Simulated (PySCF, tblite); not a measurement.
# C5H11AlN2: geometry, infrared bands and NMR shifts

Aim: predict the infrared bands and NMR shifts of C5H11AlN2 (`C1C[N](C2CC2)[AlH][NH]1`).

Computed with tblite 0.8.0 and PySCF 2.14.0, with density-fitted response routines of our own, on a single molecule in the gas phase. Atoms count from 0, in the outputs and in this text.

**1. Starting geometry**

19 atoms, charge 0, multiplicity 1; geometry from: force field or distance geometry start.

Bonds of the start (Å): C0–C1 1.51, C1–N2 1.42, N2–C3 1.43, C3–C4 1.51, C4–C5 1.53, N2–Al6 1.91, Al6–N7 1.93, N7–C0 1.45, C5–C3 1.52, C0–H8 1.11, C0–H9 1.12, C1–H10 1.10, C1–H11 1.11, C3–H12 1.11, C4–H13 1.10, C4–H14 1.10, C5–H15 1.13, C5–H16 1.09, Al6–H17 1.60, N7–H18 1.02.

**2. Relaxing the molecule with GFN2-xTB**

What the job is given:

```
{"job": {"kind": "relax", "xc": "GFN2-xTB", "basis": "xTB"}, "charge": 0, "multiplicity": 1}
C      1.938200     0.869000    -0.064800
C      0.591200     1.027400     0.591100
N     -0.072200    -0.222400     0.673500
C     -1.016800    -0.520500    -0.364700
C     -2.159600     0.461900    -0.447700
C     -2.389100    -0.921700     0.153500
Al     1.393900    -1.431800     0.809800
N      2.749100    -0.064200     0.696200
H      1.882700     0.595200    -1.143700
H      2.427400     1.870000     0.007900
H     -0.021200     1.692100    -0.042200
H      0.664900     1.490000     1.592900
H     -0.719500    -1.080800    -1.270000
H     -2.069800     1.324800     0.223300
H     -2.652600     0.682400    -1.404200
H     -2.527400    -0.870200     1.270000
H     -3.048200    -1.574700    -0.425200
H      1.432300    -2.931600     0.263900
H      3.587000    -0.385600     0.212900
```

Started as:

```bash
$ OMP_NUM_THREADS=1 python probes_run.py task.json out
```

One launch serves the whole session: the jobs run in the order shown.

The program printed:

```text
step      E/eV     max force
  0    -630.91833    2.506
  1    -631.22190    1.514
  2    -631.38571    0.754
  3    -631.44555    0.570
  4    -631.49606    0.415
  5    -631.52303    0.398
  6    -631.54934    0.491
  7    -631.58331    0.573
  8    -631.61827    0.475
  9    -631.64976    0.358
 10    -631.67530    0.362
 11    -631.69299    0.365
 12    -631.70944    0.379
 13    -631.73013    0.338
 14    -631.74961    0.282
 15    -631.75780    0.639
 16    -631.76866    0.252
 17    -631.77473    0.211
 18    -631.78848    0.176
 19    -631.79409    0.173
 20    -631.80094    0.196
 21    -631.80598    0.212
 22    -631.81440    0.258
 23    -631.82546    0.320
 24    -631.83815    0.265
 25    -631.85091    0.267
 26    -631.86548    0.278
 27    -631.88228    0.393
 28    -631.89969    0.436
 29    -631.91317    0.208
 30    -631.92043    0.243
 31    -631.92732    0.222
 32    -631.93303    0.222
 33    -631.93943    0.186
 34    -631.94412    0.153
 35    -631.94774    0.167
 36    -631.95042    0.148
 37    -631.95298    0.138
 38    -631.95567    0.131
 39    -631.95835    0.145
 40    -631.96103    0.141
 41    -631.96417    0.169
 42    -631.96782    0.160
 43    -631.97114    0.115
 44    -631.97362    0.090
 45    -631.97562    0.102
 46    -631.97753    0.123
 47    -631.97968    0.103
 48    -631.98188    0.099
 49    -631.98398    0.110
 50    -631.98617    0.133
 51    -631.98911    0.129
 52    -631.99237    0.132
 53    -631.99501    0.122
 54    -631.99679    0.077
 55    -631.99828    0.077
 56    -631.99961    0.097
 57    -632.00101    0.083
 58    -632.00267    0.114
 59    -632.00479    0.160
 60    -632.00734    0.155
 61    -632.01031    0.105
 62    -632.01321    0.095
 63    -632.01597    0.150
 64    -632.01887    0.204
 65    -632.02325    0.221
 66    -632.02873    0.240
 67    -632.03851    0.236
 68    -632.04504    0.227
 69    -632.05066    0.228
 70    -632.05774    0.207
 71    -632.06657    0.217
 72    -632.07371    0.225
 73    -632.08185    0.246
 74    -632.08864    0.182
 75    -632.07917    0.476
 76    -632.09626    0.150
 77    -632.09915    0.129
 78    -632.10628    0.174
 79    -632.10879    0.146
 80    -632.11700    0.144
 81    -632.12271    0.207
 82    -632.12760    0.237
 83    -632.13151    0.251
 84    -632.13699    0.212
 85    -632.14158    0.190
 86    -632.14577    0.152
 87    -632.14869    0.111
 88    -632.15128    0.114
 89    -632.15372    0.108
 90    -632.15562    0.103
 91    -632.15766    0.093
 92    -632.15915    0.068
 93    -632.15980    0.050
 94    -632.16023    0.051
 95    -632.16072    0.050
 96    -632.16128    0.085
 97    -632.16186    0.054
 98    -632.16245    0.056
 99    -632.16288    0.054
100    -632.16357    0.072
101    -632.16441    0.084
102    -632.16531    0.085
103    -632.16595    0.041
104    -632.16633    0.040
105    -632.16668    0.041
106    -632.16716    0.054
107    -632.16788    0.075
108    -632.16878    0.088
109    -632.16961    0.069
110    -632.17020    0.050
111    -632.17059    0.047
112    -632.17087    0.042
113    -632.17110    0.032
114    -632.17131    0.030
115    -632.17152    0.036
116    -632.17172    0.033
117    -632.17189    0.024
118    -632.17201    0.026
119    -632.17210    0.027
120    -632.17219    0.025
121    -632.17228    0.028
122    -632.17238    0.035
123    -632.17251    0.037
124    -632.17269    0.035
125    -632.17292    0.032
126    -632.17320    0.039
127    -632.17358    0.048
128    -632.17416    0.065
129    -632.17516    0.083
130    -632.17664    0.099
131    -632.17851    0.103
132    -632.18078    0.125
133    -632.16335    0.592
134    -632.18244    0.114
135    -632.18281    0.121
136    -632.18471    0.082
137    -632.18630    0.083
138    -632.18778    0.097
139    -632.18876    0.112
140    -632.18963    0.058
141    -632.19009    0.049
142    -632.19057    0.028
143    -632.19079    0.036
144    -632.19096    0.038
145    -632.19110    0.029
146    -632.19121    0.019
147    -632.19128    0.022
148    -632.19134    0.019
149    -632.19140    0.017
150    -632.19145    0.016
151    -632.19151    0.019
152    -632.19158    0.025
153    -632.19165    0.024
154    -632.19174    0.021
155    -632.19182    0.026
156    -632.19192    0.024
157    -632.19204    0.032
158    -632.19220    0.034
159    -632.19240    0.033
160    -632.19263    0.035
161    -632.19286    0.035
162    -632.19308    0.030
163    -632.19330    0.034
164    -632.19353    0.041
165    -632.19380    0.043
166    -632.19408    0.042
167    -632.19435    0.041
168    -632.19458    0.040
169    -632.19478    0.036
170    -632.19495    0.030
171    -632.19510    0.021
172    -632.19520    0.016
173    -632.19525    0.013
174    -632.19528    0.010
175    -632.19530    0.011
176    -632.19532    0.009
```

Relaxation path: (not every step is listed)

```
step  energy from step 0 (eV)  largest force (eV/Å)
   0                   0.0000                2.5061
   1                  -0.3036                1.5137
   2                  -0.4674                0.7545
   3                  -0.5272                0.5702
   4                  -0.5777                0.4153
   5                  -0.6047                0.3977
   6                  -0.6310                0.4906
   7                  -0.6650                0.5728
   8                  -0.6999                0.4750
  24                  -0.9198                0.2645
  40                  -1.0427                0.1410
  56                  -1.0813                0.0972
  72                  -1.1554                0.2247
  88                  -1.2330                0.1141
 104                  -1.2480                0.0396
 120                  -1.2539                0.0253
 136                  -1.2664                0.0821
 152                  -1.2733                0.0253
 168                  -1.2763                0.0396
 171                  -1.2768                0.0212
 172                  -1.2769                0.0163
 173                  -1.2769                0.0134
 174                  -1.2770                0.0105
 175                  -1.2770                0.0114
 176                  -1.2770                0.0086
```

Distances of close pairs at the start and the end, largest changes first:

```
   bond  before (Å)  after (Å)  change (Å)
 Al6–N7       1.929      1.779      -0.150
 N2–Al6       1.905      1.794      -0.111
Al6–H17       1.597      1.513      -0.084
  C1–N2       1.417      1.462      +0.045
 C5–H15       1.126      1.083      -0.043
  C0–C1       1.507      1.541      +0.034
  C3–C5       1.521      1.494      -0.027
  C4–C5       1.526      1.502      -0.024
```

The final coordinates are the input of the step that follows.

**3. Vibrational analysis with GFN2-xTB**

What the job is given:

```
{"job": {"kind": "ir", "xc": "GFN2-xTB", "basis": "xTB"}, "charge": 0, "multiplicity": 1}
C      2.294295     0.857338    -0.134830
C      0.787371     1.083743    -0.360884
N      0.053570    -0.162808    -0.145311
C     -1.293513    -0.144026    -0.596931
C     -2.409907     0.179251     0.361256
C     -2.200090    -1.229114    -0.115592
Al     1.038099    -1.178690     0.958362
N      2.499973    -0.167395     0.897029
H      2.753065     0.547565    -1.082910
H      2.753782     1.807178     0.162472
H      0.626676     1.448569    -1.384359
H      0.429436     1.863765     0.324748
H     -1.412061     0.201193    -1.623887
H     -2.134875     0.405633     1.380952
H     -3.269348     0.722895    -0.000880
H     -1.765030    -1.932579     0.583223
H     -2.915503    -1.659597    -0.799409
H      0.699390    -2.462689     1.682803
H      3.454868    -0.170980     1.226573
```

The program printed:

```text
mode    cm-1     km/mol
  1      57.1      0.73
  2      76.7      1.04
  3     129.4      1.02
  4     150.6      1.17
  5     168.1      0.60
  6     311.0     13.28
  7     400.8    128.36
  8     418.0     41.76
  9     429.3     12.09
 10     438.2     44.34
 11     505.2     99.41
 12     563.3     42.70
 13     613.1     82.31
 14     778.0    142.85
 15     796.8      4.70
 16     841.7      1.49
 17     860.7      2.51
 18     927.6     18.74
 19     936.4      9.37
 20     977.3     26.00
 21    1019.8     14.05
 22    1050.3      0.24
 23    1056.9      7.36
 24    1067.0      1.95
 25    1081.6     12.99
 26    1090.8      7.39
 27    1110.4     81.03
 28    1147.8      1.19
 29    1168.7      7.39
 30    1204.9      9.10
 31    1223.9     42.20
 32    1238.4     14.73
 33    1260.6      8.01
 34    1335.7     26.09
 35    1355.3     12.64
 36    1364.5     57.58
 37    1415.2      1.70
 38    1468.5     21.98
 39    1490.4      0.85
 40    1501.9      5.95
 41    1943.2    431.51
 42    2843.4     17.21
 43    2865.6    122.83
 44    2887.5     55.81
 45    2908.8    110.94
 46    2942.1     71.32
 47    3044.9     21.26
 48    3075.1     20.77
 49    3085.2     12.54
 50    3100.4     78.15
 51    3422.5      1.23
```

The strongest bands and the atoms that carry them (share of the mass-weighted mode):

```
cm⁻¹  km/mol                                  atoms
 401   128.4  H17 36 %, Al6 16 %, N7 15 %, H18 13 %
 505    99.4                      H17 45 %, C0 11 %
 613    82.3            Al6 35 %, C3 17 %, H17 14 %
 778   142.8                      N7 44 %, Al6 34 %
1110    81.0              C0 31 %, C1 22 %, N7 19 %
1943   431.5                               H17 96 %
2866   122.8                      H8 67 %, H11 14 %
2909   110.9                       H9 77 %, H8 13 %
```

**4. Shielding tensors: PBE0/pcSseg-1**

The job, as its differences from that of step 3:

```diff
@@ -1,2 +1,2 @@
-{"job": {"kind": "ir", "xc": "GFN2-xTB", "basis": "xTB"}, "charge": 0, "multiplicity": 1}
+{"job": {"kind": "nmr", "xc": "PBE0", "basis": "pcSseg-1"}, "charge": 0, "multiplicity": 1}
 C      2.294295     0.857338    -0.134830
```

With the program's defaults for keys left out, this is: GIAO PBE0/pcSseg-1 NMR shielding, non-relativistic, gas phase.

The program printed:

```text
coarse grid: 16000 points
cycle   1  E = -548.4398995481  dE =  1.095e+00  |g| = 5.746e-01  |ddm| = 3.960e+00
cycle   2  E = -548.3574125302  dE =  8.249e-02  |g| = 8.404e-01  |ddm| = 1.206e+00
cycle   3  E = -548.5202174680  dE = -1.628e-01  |g| = 8.092e-02  |ddm| = 7.684e-01
cycle   4  E = -548.5213604909  dE = -1.143e-03  |g| = 3.878e-02  |ddm| = 8.874e-02
cycle   5  E = -548.5217044989  dE = -3.440e-04  |g| = 6.612e-03  |ddm| = 3.435e-02
cycle   6  E = -548.5217109639  dE = -6.465e-06  |g| = 3.847e-03  |ddm| = 8.060e-03
cycle   7  E = -548.5217142171  dE = -3.253e-06  |g| = 4.654e-04  |ddm| = 3.521e-03
final grid: 149008 points
cycle   8  E = -548.5653439259  dE = -4.033e-05  |g| = 9.129e-03  |ddm| = 3.274e-02
cycle   9  E = -548.5653297183  dE =  1.421e-05  |g| = 1.199e-02  |ddm| = 1.928e-02
cycle  10  E = -548.5653650613  dE = -3.534e-05  |g| = 1.338e-03  |ddm| = 1.128e-02
cycle  11  E = -548.5653654253  dE = -3.640e-07  |g| = 2.672e-04  |ddm| = 1.141e-03
cycle  12  E = -548.5653654391  dE = -1.376e-08  |g| = 8.096e-05  |ddm| = 2.630e-04
cycle  13  E = -548.5653654401  dE = -1.040e-09  |g| = 3.965e-05  |ddm| = 9.098e-05
cycle  14  E = -548.5653654405  dE = -3.487e-10  |g| = 3.853e-06  |ddm| = 3.546e-05
converged SCF energy = -548.5653654405

GIAO shielding tensors (ppm)
atom      isotropic    diamagn.    paramagn.     s11        s22        s33       span
  0 C      137.501     243.788    -106.287    120.499    132.018    159.986     39.486
  1 C      130.843     243.342    -112.499    107.459    127.240    157.831     50.372
  2 N      181.683     324.613    -142.931    127.849    178.025    239.174    111.325
  3 C      151.315     239.147     -87.832    116.413    126.591    210.942     94.529
  4 C      172.992     253.905     -80.913    131.844    172.696    214.436     82.591
  5 C      179.375     255.691     -76.316    150.251    172.681    215.193     64.942
  6 Al     393.618     799.159    -405.541    355.578    363.029    462.248    106.670
  7 N      221.823     322.359    -100.536    193.819    216.852    254.798     60.979
  8 H       27.910      29.452      -1.542     22.396     26.784     34.549     12.153
  9 H       28.342      28.783      -0.441     23.779     26.894     34.353     10.573
 10 H       28.784      30.531      -1.747     24.957     27.766     33.629      8.673
 11 H       28.085      30.844      -2.759     22.850     27.222     34.184     11.334
 12 H       29.555      30.022      -0.467     22.663     28.142     37.860     15.198
 13 H       31.673      31.951      -0.278     26.806     29.372     38.840     12.034
 14 H       31.217      30.516       0.701     25.397     26.597     41.658     16.261
 15 H       31.348      32.637      -1.289     25.000     30.027     39.015     14.015
 16 H       31.063      30.327       0.736     25.241     26.561     41.387     16.147
 17 H       27.580      30.531      -2.952     23.329     25.553     33.857     10.528
 18 H       30.528      31.250      -0.722     22.838     27.360     41.386     18.548
```

Wall time 59 s (1 thread of Arm Neoverse N1, shared host); peak memory 0.87 GiB.

Shifts follow as δ = σ(reference) − σ, with reference shieldings (ppm) from runs at the same level and on the same kind of geometry: ¹H TMS 31.72, ¹³C TMS 186.9, ¹⁵N NH3 267.7, ²⁷Al AlH4- 490.0. The references are single molecules in the gas phase, so shifts against H2O, NH3, PH3, H3PO4 or CFCl3 are not on the usual liquid scales and can be off by tens of ppm. Shifts against hydride references such as AlH4− lie on their own scale. Atoms listed in one row are averaged.

```csv
atoms,environment,σ (ppm),δ (ppm)
C1,sp3 CH2 bonded to N,130.8,56.1
C0,sp3 CH2 bonded to N,137.5,49.4
C3,three-membered-ring carbon,151.3,35.6
"C4, C5",three-membered-ring carbon,176.2,10.7
H17,"hydrogen on an aluminium bonded to 2 N, in a 5-membered ring",27.58,4.14
"H8, H9",hydrogen on an sp3 CH2 bonded to N,28.13,3.59
"H10, H11",hydrogen on an sp3 CH2 bonded to N,28.43,3.28
H12,hydrogen on a three-membered-ring carbon,29.55,2.16
H18,"hydrogen on a nitrogen bonded to C, Al, in a 5-membered ring",30.53,1.19
"H14, H16",hydrogen on a three-membered-ring carbon,31.14,0.58
"H13, H15",hydrogen on a three-membered-ring carbon,31.51,0.21
N2,"nitrogen bonded to 2 C, Al, in a 5-membered ring",181.7,86.0
N7,"nitrogen bonded to C, Al, H, in a 5-membered ring",221.8,45.9
Al6,"aluminium bonded to 2 N, H, in a 5-membered ring",393.6,96.3
```

The run also stored atomic charges by several schemes (e):

| atoms | Mulliken | IAO | Hirshfeld | ESP fit |
| --- | --- | --- | --- | --- |
| C0 | -0.01 | -0.14 | -0.03 | 0.27 |
| C1 | 0.02 | -0.14 | -0.03 | -0.17 |
| N2 | -0.85 | -0.53 | -0.23 | -0.38 |
| C3 | 0.03 | -0.01 | 0.00 | -0.10 |
| C4, C5 | -0.21 | -0.31 | -0.10 | -0.33 |
| Al6 | 0.97 | 0.89 | 0.52 | 0.93 |
| N7 | -0.73 | -0.70 | -0.32 | -0.92 |

Mayer bond orders: C0–C1 1.04, C1–N2 0.92, N2–C3 0.96, C3–C4 0.95, C4–C5 0.96, N2–Al6 0.90, Al6–N7 0.98, N7–C0 0.95, C5–C3 0.97.

Ring of atoms C0, C1, N2, Al6, N7: NICS(0) -6.0, NICS(1) -1.8, NICS(1)zz 0.5 ppm (means of both faces).

Ring of atoms C3, C4, C5: NICS(0) -41.3, NICS(1) -8.3, NICS(1)zz -21.6 ppm (means of both faces).

In rings of three or four atoms NICS is ruled by the nearby σ bonds, so it says little on aromaticity.

**5. Summary of results**

```
                                                               quantity                                         value
                              strongest single infrared mode (GFN2-xTB)                         1943 cm⁻¹, 432 km/mol
                                           zero-point energy (GFN2-xTB)                                 96.0 kcal/mol
¹³C shifts against TMS (PBE0/pcSseg-1, means over atoms taken as alike)                    56.1, 49.4, 35.6, 10.7 ppm
 ¹H shifts against TMS (PBE0/pcSseg-1, means over atoms taken as alike)  4.14, 3.59, 3.28, 2.16, 1.19, 0.58, 0.21 ppm
                                 ¹⁵N shifts against NH3 (PBE0/pcSseg-1)                                86.0, 45.9 ppm
                              ²⁷Al shifts against AlH4- (PBE0/pcSseg-1)                                      96.3 ppm
```

In words: Over 176 steps the energy fell by 1.277 eV; of the close pairs, Al6–N7 changed most, 1.929 to 1.779 Å. All 51 modes are real, so the xTB geometry is a minimum. The strongest single mode, at 1943 cm⁻¹, moves mainly H17. GFN2-xTB is a fitted tight-binding method: band positions and strengths are rough. Its intensities can rank the bands wrongly.
